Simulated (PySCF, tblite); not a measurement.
# C₅H₁₁ClGeO: geometry, infrared bands and NMR shifts

Aim: predict the infrared bands and NMR shifts of C₅H₁₁ClGeO (`CC/C(=C\Cl)[O][GeH2][CH3]`).

Computed with tblite 0.8.0 and PySCF 2.14.0, with density-fitted response routines of our own, on a single molecule in the gas phase. Atoms are numbered from 0 throughout.

## Step 1: The starting structure

19 atoms, charge 0, multiplicity 1; geometry from: force field or distance geometry start.

Bonds of the start (Å): C0–C1 1.53, C1–C2 1.52, C2–C3 1.32, C3–Cl4 1.76, C2–O5 1.41, O5–Ge6 1.82, Ge6–C7 1.94, C0–H8 1.11, C0–H9 1.10, C0–H10 1.10, C1–H11 1.12, C1–H12 1.10, C3–H13 1.09, Ge6–H14 1.54, Ge6–H15 1.54, C7–H16 1.11, C7–H17 1.10, C7–H18 1.11.

## Step 2: Geometry optimisation with GFN2-xTB

The job: settings as JSON, then the geometry in Å.

```
{"job": {"kind": "relax", "xc": "GFN2-xTB", "basis": "xTB"}, "charge": 0, "multiplicity": 1}
C      2.049900     0.100500    -1.273100
C      1.108500    -1.023300    -0.849000
C      0.712700    -0.870900     0.614700
C      1.452700    -1.355100     1.595800
Cl     2.962400    -2.233500     1.358600
O     -0.460200    -0.166900     0.975200
Ge    -1.604300     0.642900    -0.183700
C     -3.027900     1.494600     0.830900
H      1.546900     1.083300    -1.143500
H      2.303600    -0.024700    -2.338200
H      2.971700     0.088000    -0.672300
H      1.617400    -2.005300    -1.000300
H      0.218400    -1.043500    -1.489500
H      1.138600    -1.220300     2.626400
H     -2.221100    -0.411700    -1.128100
H     -0.862400     1.718500    -0.994400
H     -3.738100     1.983400     0.127800
H     -2.603900     2.244600     1.509600
H     -3.574800     0.726600     1.425400
```

Launch:

```
$ OMP_NUM_THREADS=1 python probes_run.py task.json out
```

This one command runs all jobs of the session in turn.

Output:

```text
step      E/eV     max force
  0    -730.59682    1.673
  1    -730.69245    1.077
  2    -730.74473    0.632
  3    -730.77170    0.466
  4    -730.78806    0.271
  5    -730.79483    0.256
  6    -730.80182    0.209
  7    -730.80541    0.153
  8    -730.80875    0.115
  9    -730.81190    0.123
 10    -730.81504    0.148
 11    -730.81737    0.134
 12    -730.81931    0.128
 13    -730.82157    0.121
 14    -730.82456    0.139
 15    -730.82795    0.144
 16    -730.83127    0.213
 17    -730.83442    0.205
 18    -730.83766    0.128
 19    -730.84139    0.135
 20    -730.84524    0.141
 21    -730.84834    0.152
 22    -730.85075    0.119
 23    -730.85287    0.100
 24    -730.85482    0.090
 25    -730.85674    0.112
 26    -730.85836    0.096
 27    -730.85943    0.080
 28    -730.86016    0.077
 29    -730.86094    0.082
 30    -730.86200    0.093
 31    -730.86311    0.080
 32    -730.86390    0.062
 33    -730.86437    0.050
 34    -730.86480    0.062
 35    -730.86530    0.063
 36    -730.86578    0.050
 37    -730.86615    0.046
 38    -730.86645    0.044
 39    -730.86678    0.045
 40    -730.86718    0.047
 41    -730.86752    0.036
 42    -730.86777    0.035
 43    -730.86799    0.046
 44    -730.86827    0.052
 45    -730.86857    0.042
 46    -730.86878    0.027
 47    -730.86889    0.025
 48    -730.86896    0.026
 49    -730.86903    0.022
 50    -730.86908    0.017
 51    -730.86912    0.016
 52    -730.86918    0.020
 53    -730.86925    0.026
 54    -730.86933    0.028
 55    -730.86941    0.027
 56    -730.86948    0.026
 57    -730.86955    0.024
 58    -730.86965    0.031
 59    -730.86978    0.038
 60    -730.86991    0.031
 61    -730.87002    0.026
 62    -730.87012    0.026
 63    -730.87022    0.030
 64    -730.87036    0.038
 65    -730.87050    0.031
 66    -730.87063    0.026
 67    -730.87071    0.020
 68    -730.87078    0.021
 69    -730.87083    0.019
 70    -730.87088    0.020
 71    -730.87093    0.019
 72    -730.87099    0.019
 73    -730.87107    0.025
 74    -730.87117    0.029
 75    -730.87127    0.023
 76    -730.87136    0.021
 77    -730.87143    0.020
 78    -730.87149    0.017
 79    -730.87155    0.017
 80    -730.87160    0.013
 81    -730.87163    0.014
 82    -730.87167    0.018
 83    -730.87173    0.022
 84    -730.87183    0.024
 85    -730.87196    0.027
 86    -730.87210    0.028
 87    -730.87219    0.027
 88    -730.87226    0.023
 89    -730.87233    0.019
 90    -730.87242    0.024
 91    -730.87251    0.023
 92    -730.87259    0.025
 93    -730.87266    0.030
 94    -730.87275    0.026
 95    -730.87286    0.025
 96    -730.87297    0.023
 97    -730.87308    0.022
 98    -730.87318    0.028
 99    -730.87330    0.027
100    -730.87343    0.029
101    -730.87357    0.027
102    -730.87372    0.029
103    -730.87389    0.032
104    -730.87408    0.038
105    -730.87425    0.035
106    -730.87438    0.032
107    -730.87450    0.029
108    -730.87459    0.021
109    -730.87468    0.020
110    -730.87473    0.014
111    -730.87475    0.016
112    -730.87478    0.017
113    -730.87482    0.024
114    -730.87488    0.024
115    -730.87494    0.015
116    -730.87499    0.015
117    -730.87502    0.015
118    -730.87505    0.013
119    -730.87509    0.013
120    -730.87512    0.013
121    -730.87514    0.009
```

Along the way: (not every step is listed)

```
step  energy from step 0 (eV)  largest force (eV/Å)
   0                   0.0000                1.6732
   1                  -0.0956                1.0766
   2                  -0.1479                0.6317
   3                  -0.1749                0.4659
   4                  -0.1912                0.2709
   5                  -0.1980                0.2556
   6                  -0.2050                0.2095
   7                  -0.2086                0.1529
   8                  -0.2119                0.1150
  18                  -0.2408                0.1279
  28                  -0.2633                0.0769
  38                  -0.2696                0.0436
  48                  -0.2721                0.0262
  58                  -0.2728                0.0308
  68                  -0.2740                0.0206
  78                  -0.2747                0.0173
  88                  -0.2754                0.0234
  98                  -0.2764                0.0283
 108                  -0.2778                0.0215
 116                  -0.2782                0.0154
 117                  -0.2782                0.0147
 118                  -0.2782                0.0130
 119                  -0.2783                0.0127
 120                  -0.2783                0.0129
 121                  -0.2783                0.0090
```

Close pairs (by a distance rule), those that changed most:

```
   bond  before (Å)  after (Å)  change (Å)
  C2–O5       1.415      1.353      -0.062
 C3–Cl4       1.763      1.721      -0.042
 O5–Ge6       1.819      1.777      -0.041
Ge6–H14       1.544      1.514      -0.030
 C7–H18       1.115      1.087      -0.027
 C7–H16       1.113      1.086      -0.026
 C1–H11       1.116      1.090      -0.026
Ge6–H15       1.538      1.514      -0.024
```

The next job starts from the end point, and lists it.

## Step 3: Harmonic vibrations with GFN2-xTB

The job: settings as JSON, then the geometry in Å.

```
{"job": {"kind": "ir", "xc": "GFN2-xTB", "basis": "xTB"}, "charge": 0, "multiplicity": 1}
C      2.104631     0.204696    -1.221887
C      1.174578    -0.958749    -0.881750
C      0.651422    -0.824394     0.518164
C      1.228679    -1.379568     1.582660
Cl     2.653253    -2.339015     1.474799
O     -0.439144    -0.055090     0.741513
Ge    -1.723179     0.520504    -0.344469
C     -2.859631     1.492359     0.918066
H      1.590025     1.154415    -1.081361
H      2.436450     0.136014    -2.254948
H      2.977078     0.184707    -0.573610
H      1.712684    -1.902104    -0.978360
H      0.321524    -0.965583    -1.569416
H      0.847988    -1.257226     2.582667
H     -2.362303    -0.689553    -0.993230
H     -1.101165     1.368163    -1.434078
H     -3.695066     1.970120     0.414509
H     -2.276593     2.257445     1.424656
H     -3.251037     0.809989     1.668614
```

Output:

```text
mode    cm-1     km/mol
  1      32.2      0.06
  2      54.7      0.82
  3      71.2      0.33
  4      90.1      0.02
  5      98.6      0.16
  6     161.0      0.52
  7     200.5      1.58
  8     216.9      2.75
  9     227.9      3.23
 10     249.5      5.31
 11     279.0      8.74
 12     425.6     44.65
 13     485.7     10.69
 14     546.4    125.72
 15     588.3      2.69
 16     596.0     24.44
 17     602.3     41.83
 18     682.4    205.99
 19     754.5     30.03
 20     779.8     24.06
 21     794.7    201.03
 22     805.0     97.42
 23     826.2     23.21
 24     830.0    168.66
 25     896.0     61.60
 26    1034.5     46.48
 27    1080.0     25.29
 28    1083.2     10.70
 29    1163.7    225.24
 30    1228.8      1.84
 31    1271.7    125.87
 32    1317.1     34.10
 33    1320.6      7.48
 34    1404.8      6.12
 35    1442.9      1.91
 36    1444.0      0.25
 37    1456.2      9.08
 38    1491.4      1.89
 39    1496.2      3.77
 40    1671.7     53.03
 41    1863.4    216.99
 42    1910.5    568.76
 43    2924.6     55.68
 44    2995.8      9.15
 45    3014.5     11.56
 46    3015.6     49.89
 47    3015.9     14.22
 48    3028.0     19.99
 49    3037.6     33.13
 50    3046.2     24.46
 51    3101.8     10.32
```

Which atoms move in the most intense modes:

```
cm⁻¹  km/mol                                  atoms
 546   125.7             O5 46 %, C2 17 %, Cl4 12 %
 682   206.0                     H15 45 %, H14 28 %
 795   201.0  H16 35 %, C7 14 %, H17 13 %, H18 11 %
 830   168.7                     H14 42 %, H15 40 %
1164   225.2             H13 58 %, C2 13 %, O5 11 %
1272   125.9            C2 42 %, H11 30 %, H13 11 %
1863   217.0                     H14 52 %, H15 47 %
1910   568.8                     H15 52 %, H14 46 %
```

## Step 4: NMR shieldings: PBE0/pcSseg-1

The job, as its differences from that of step 3:

```diff
@@ -1,2 +1,2 @@
-{"job": {"kind": "ir", "xc": "GFN2-xTB", "basis": "xTB"}, "charge": 0, "multiplicity": 1}
+{"job": {"kind": "nmr", "xc": "PBE0", "basis": "pcSseg-1"}, "charge": 0, "multiplicity": 1}
 C      2.104631     0.204696    -1.221887
```

With the program's defaults for keys left out, this is: GIAO PBE0/pcSseg-1 NMR shielding, non-relativistic, gas phase.

Output:

```text
coarse grid: 72008 points
cycle   1  E = -2808.4278420687  dE =  2.165e-01  |g| = 1.111e+00  |ddm| = 4.007e+00
cycle   2  E = -2808.2433572309  dE =  1.845e-01  |g| = 1.467e+00  |ddm| = 1.605e+00
cycle   3  E = -2808.5529933722  dE = -3.096e-01  |g| = 2.985e-01  |ddm| = 1.203e+00
cycle   4  E = -2808.5686745727  dE = -1.568e-02  |g| = 8.251e-02  |ddm| = 2.727e-01
cycle   5  E = -2808.5697225972  dE = -1.048e-03  |g| = 2.537e-02  |ddm| = 7.966e-02
cycle   6  E = -2808.5698747761  dE = -1.522e-04  |g| = 7.169e-03  |ddm| = 2.645e-02
cycle   7  E = -2808.5698855793  dE = -1.080e-05  |g| = 1.075e-03  |ddm| = 6.174e-03
cycle   8  E = -2808.5698858274  dE = -2.482e-07  |g| = 3.343e-04  |ddm| = 1.372e-03
final grid: 151128 points
cycle   9  E = -2808.5699329213  dE = -6.674e-08  |g| = 4.116e-04  |ddm| = 2.325e-03
cycle  10  E = -2808.5699328726  dE =  4.876e-08  |g| = 6.101e-04  |ddm| = 8.764e-04
cycle  11  E = -2808.5699329628  dE = -9.024e-08  |g| = 9.989e-05  |ddm| = 5.458e-04
cycle  12  E = -2808.5699329649  dE = -2.114e-09  |g| = 1.038e-05  |ddm| = 7.912e-05
cycle  13  E = -2808.5699329649  dE = -2.638e-11  |g| = 4.597e-06  |ddm| = 1.662e-05
converged SCF energy = -2808.5699329649

GIAO shielding tensors (ppm)
atom      isotropic    diamagn.    paramagn.     s11        s22        s33       span
  0 C      172.679     247.077     -74.399    158.949    173.093    185.995     27.046
  1 C      157.606     249.702     -92.096    145.959    156.220    170.638     24.679
  2 C       19.370     252.070    -232.701    -85.242     44.986     98.365    183.607
  3 C       79.046     251.661    -172.615      2.026    114.127    120.984    118.958
  4 Cl     832.677    1146.649    -313.972    711.448    793.777    992.806    281.359
  5 O      231.777     407.795    -176.018    143.569    266.772    284.989    141.420
  6 Ge    1357.045    2758.088   -1401.043   1225.470   1347.711   1497.953    272.483
  7 C      188.812     251.188     -62.376    176.215    192.981    197.240     21.025
  8 H       30.561      31.340      -0.779     25.397     31.045     35.240      9.843
  9 H       30.677      28.590       2.087     26.478     27.166     38.386     11.908
 10 H       30.432      29.385       1.048     25.275     30.134     35.887     10.612
 11 H       28.661      30.621      -1.960     24.398     28.585     33.001      8.603
 12 H       30.041      32.756      -2.714     25.690     30.123     34.311      8.621
 13 H       26.114      31.619      -5.505     20.551     28.236     29.555      9.004
 14 H       26.377      30.059      -3.683     19.594     22.407     37.129     17.535
 15 H       26.283      30.699      -4.417     18.852     23.577     36.418     17.566
 16 H       31.499      27.324       4.175     26.344     27.655     40.499     14.155
 17 H       30.822      30.843      -0.021     25.753     28.596     38.117     12.363
 18 H       30.794      29.665       1.129     25.692     28.287     38.405     12.713
```

Run time: 60 s. Hardware: 1 thread of Arm Neoverse V1, shared host; peak memory 0.97 GiB.

Shifts follow as δ = σ(reference) − σ, with reference shieldings (ppm) from runs at the same level and on the same kind of geometry: 1H TMS 31.72, 13C TMS 186.9, 17O H2O 336.1, 73Ge GeMe4 1331, 35Cl HCl 950. The references are single molecules in the gas phase, so shifts against H2O, NH3, PH3, H3PO4 or CFCl3 are not on the usual liquid scales and can be off by tens of ppm. Atoms listed in one row are averaged.

```
        atoms                                                  environment  σ (ppm)  δ (ppm)
           C2                                 alkene carbon bearing oxygen     19.4    167.6
           C3                β carbon of an enol-ether or enamine type C=C     79.0    107.9
           C1                                              allylic sp3 CH2    157.6     29.3
           C0                                                methyl carbon    172.7     14.2
           C7                                   methyl carbon bonded to Ge    188.8     -1.9
          H13  hydrogen on a β carbon of an enol-ether or enamine type C=C    26.11     5.60
     H14, H15                       hydrogen on a germanium bonded to C, O    26.33     5.39
     H11, H12                               hydrogen on an allylic sp3 CH2    29.35     2.37
  H8, H9, H10                                  hydrogen on a methyl carbon    30.56     1.16
H16, H17, H18                     hydrogen on a methyl carbon bonded to Ge    31.04     0.68
          Cl4                                         chlorine bonded to C      833      117
           O5                                       oxygen bonded to C, Ge    231.8    104.3
          Ge6                                germanium bonded to C, O, 2 H     1357      -26
```

The run also stored atomic charges by several schemes (e):

```
atoms  Mulliken    IAO  Hirshfeld  ESP fit
   C0     -0.26  -0.41      -0.12    -0.28
   C1     -0.24  -0.28      -0.08     0.31
   C2      0.20   0.21       0.06     0.10
   C3     -0.15  -0.27      -0.09    -0.38
  Cl4     -0.12  -0.04      -0.04    -0.07
   O5     -0.71  -0.56      -0.21    -0.38
  Ge6      0.63   0.87       0.43     0.75
   C7     -0.55  -0.68      -0.20    -0.78
```

Mayer bond orders: C0–C1 1.03, C1–C2 1.03, C2–C3 1.80, C3–Cl4 1.01, C2–O5 0.98, O5–Ge6 0.71, Ge6–C7 1.03.

## Step 5: Outcome

| quantity | value |
| --- | --- |
| strongest single infrared mode (GFN2-xTB) | 1910 cm⁻¹, 569 km/mol |
| zero-point energy (GFN2-xTB) | 88.9 kcal/mol |
| 13C shifts against TMS (PBE0/pcSseg-1) | 167.6, 107.9, 29.3, 14.2, -1.9 ppm |
| 1H shifts against TMS (PBE0/pcSseg-1, means over atoms taken as alike) | 5.60, 5.39, 2.37, 1.16, 0.68 ppm |
| 35Cl shifts against HCl (PBE0/pcSseg-1) | 117 ppm |
| 17O shifts against H2O (PBE0/pcSseg-1) | 104.3 ppm |
| 73Ge shifts against GeMe4 (PBE0/pcSseg-1) | -26 ppm |

In words: The optimisation took 121 steps and gained 0.278 eV; among the close pairs (by a distance rule), C2–O5 changed most, from 1.415 to 1.353 Å. No mode is imaginary among the 51: a minimum at this level. The strongest single mode, at 1910 cm⁻¹, moves mainly H15 and H14. Unscaled tight-binding wavenumbers are off by several per cent, some by more. Its intensities can rank the bands wrongly. C2 (alkene carbon bearing oxygen) lies farthest downfield among carbon, at 167.6 ppm; an sp2 carbon further deshielded by the attached heteroatom. The most deshielded hydrogen is H13 (hydrogen on a β carbon of an enol-ether or enamine type C=C), at 5.60 ppm: a vinylic proton, deshielded by the sp2 carbon and the C=C anisotropy. Spin-orbit coupling is left out, which matters for shieldings and couplings at and beside the heavy atoms.
